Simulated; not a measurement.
# K2RhAuF6: the cost of one run

Computed with an electronic-structure code (DFT PBEsol, scalar-relativistic, plane waves, PAW, unless a step's input says otherwise).

**1. The structure to begin with**

Symmetry: Fm-3m, No. 225, cubic system. Conventional cell: a = 8.825 Å, b = 8.825 Å, c = 8.825 Å, α = 90.00°, β = 90.00°, γ = 90.00°. K (site symmetry -43m) has 12 F at 3.12 Å as nearest neighbours. Rh (site symmetry m-3m) is surrounded by 6 F at 2.04 Å. Au (site symmetry m-3m) has 6 F at 2.38 Å as nearest neighbours. F (site symmetry 4mm) has 1 Rh at 2.04 Å and 1 Au at 2.38 Å as nearest neighbours.

Coordinates:

```xyz
10
Lattice="0.0000 4.4123 4.4123 4.4123 0.0000 4.4123 4.4123 4.4123 0.0000" Properties=species:S:1:pos:R:3 pbc="T T T"
K     6.6184    6.6184    6.6184
K     2.2061    2.2061    2.2061
Rh    0.0000    0.0000    0.0000
Au    4.4123    4.4123    4.4123
F     2.0361    4.4123    4.4123
F     4.4123    4.4123    2.0361
F     6.7885    4.4123    4.4123
F     4.4123    2.0361    4.4123
F     4.4123    6.7885    4.4123
F     4.4123    4.4123    6.7885
```

The structure comes from the Materials Project (structure only).

**2. Functional and cell changed: PBE**

Against the listed cell: strain xx, yy, zz, yz, xz, xy = +0.8, +0.8, +0.8, +0.0, +0.0, +0.0 %; atoms moved by 0.25 Å root mean square, at most 0.32 Å.

Input file input.yaml:

```yaml
crystal:
  lattice:
    - [0.0, 4.4495718336, 4.4495718336]
    - [4.4495718336, 0.0, 4.4495718336]
    - [4.4495718336, 4.4495718336, 0.0]
  atoms:
    - { symbol: K, position: [0.75, 0.75, 0.75] }
    - { symbol: K, position: [0.25, 0.25, 0.25] }
    - { symbol: Rh, position: [0.0, 0.0, 0.0], spin: 1.0 }
    - { symbol: Au, position: [0.5, 0.5, 0.5] }
    - { symbol: F, position: [0.7326931621, 0.2673068379, 0.2673068379] }
    - { symbol: F, position: [0.2673068379, 0.2673068379, 0.7326931621] }
    - { symbol: F, position: [0.2673068379, 0.7326931621, 0.7326931621] }
    - { symbol: F, position: [0.2673068379, 0.7326931621, 0.2673068379] }
    - { symbol: F, position: [0.7326931621, 0.2673068379, 0.7326931621] }
    - { symbol: F, position: [0.7326931621, 0.7326931621, 0.2673068379] }
basis:
  ecutwfc: 420
kpoints:
  mp_grid: { grid: [8, 8, 8] }
hamiltonian:
  xc: pbe
scf:
  occupations: { method: gaussian, width: 0.05 }
output:
  forces: true
  stress: true
  eigenvalues: true
  populations: true
magnetization:
  spin_polarized: true
```

The run is started by

```
$ dft run input.yaml --threads 2 --pin off --max-ram 2662MiB --backend cpu --events-out ev --progress --plain --runs-dir out
```

Q: Estimate wall time and peak memory on 2 threads of an x86-64 CPU, shared host.

About 58 s, with a peak of 0.82 GiB.
